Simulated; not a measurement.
**C2H4FGaSi: an energy map over bond length Si4–Ga5 and dihedral C2–Si4–Ga5–H8**

Program: an electronic-structure code. Level of theory: RKS PBE-D4/def2-SVP. These are calculated values, not measurements.

## (1) Starting geometry

SMILES `FC1=C[SiH]1[GaH2]`, 9 atoms, charge 0, spin multiplicity 1.

Atoms are counted from 1 here; the program's logs count them from 0.

Bond lengths: F1–C2 1.330 Å, C2–C3 1.329 Å, C2–Si4 1.855 Å, C3–Si4 1.890 Å, C3–H6 1.099 Å, Si4–Ga5 2.409 Å, Si4–H7 1.512 Å, Ga5–H8 1.585 Å, Ga5–H9 1.587 Å. Angles: F1–C2–C3 137.6°, F1–C2–Si4 151.8°, C3–C2–Si4 70.6°, C2–C3–Si4 67.8°, C2–C3–H6 141.7°, Si4–C3–H6 150.5°, C2–Si4–C3 41.6°, C2–Si4–Ga5 118.9°, C2–Si4–H7 117.2°, C3–Si4–Ga5 120.1°, C3–Si4–H7 117.1°, Ga5–Si4–H7 119.0°, Si4–Ga5–H8 117.8°, Si4–Ga5–H9 122.5°, H8–Ga5–H9 119.7°.

Geometry (Å):

```csv
atom,x (Å),y (Å),z (Å)
F1,0.24360,-2.55708,1.24514
C2,0.53626,-1.32994,0.82542
C3,1.54817,-0.71449,0.22142
Si4,0.12483,0.46600,0.61087
Ga5,-1.42128,1.10652,-1.12207
H6,2.55063,-0.90167,-0.18768
H7,0.28451,1.36125,1.81849
H8,-1.45070,0.23577,-2.44564
H9,-2.41603,2.33364,-0.96593
```

This geometry comes from a loose relaxation at PBE in a small basis, which is not shown.

## (3) The grid

The axes are (1) bond length Si4–Ga5: 9 values from 2.072 to 3.372 Å; (2) dihedral C2–Si4–Ga5–H8: 10 values from −180 to 144 °, periodic.

Nothing else is relaxed (all other coordinates rigid). Energies count from the relaxed molecule at the same level. Points are written as (first, second).

(The set-up runs are not shown.)

## (4) Grid point (2.234 Å, −180°)

input.yaml reads:

```yaml
crystal:
  periodic: [false, false, false]
  atoms:
    - { symbol: F, position_ang: [0.23541, -2.552417, 1.248255] }
    - { symbol: C, position_ang: [0.534467, -1.327478, 0.827172] }
    - { symbol: C, position_ang: [1.547491, -0.716644, 0.22086] }
    - { symbol: Si, position_ang: [0.129115, 0.46943, 0.609165] }
    - { symbol: Ga, position_ang: [-1.30834, 1.060516, -0.995546] }
    - { symbol: H, position_ang: [2.54799, -0.91, -0.190076] }
    - { symbol: H, position_ang: [0.292711, 1.366334, 1.814942] }
    - { symbol: H, position_ang: [-1.636845, 2.601164, -1.160082] }
    - { symbol: H, position_ang: [-1.970714, 0.007576, -1.977922] }
basis:
  gaussian: { orbitals: def2-SVP }
hamiltonian:
  xc: pbe
  dispersion: d4
output:
  forces: true
```

The run is started by

```
$ dft run input.yaml --threads 1 --pin off --max-ram 2560MiB --backend cpu --events-out ev --progress --plain --runs-dir out
```

What time and memory should one allow on 1 thread of Arm Neoverse V2, shared host?

About 3.6 s, with a peak of 0.14 GiB.
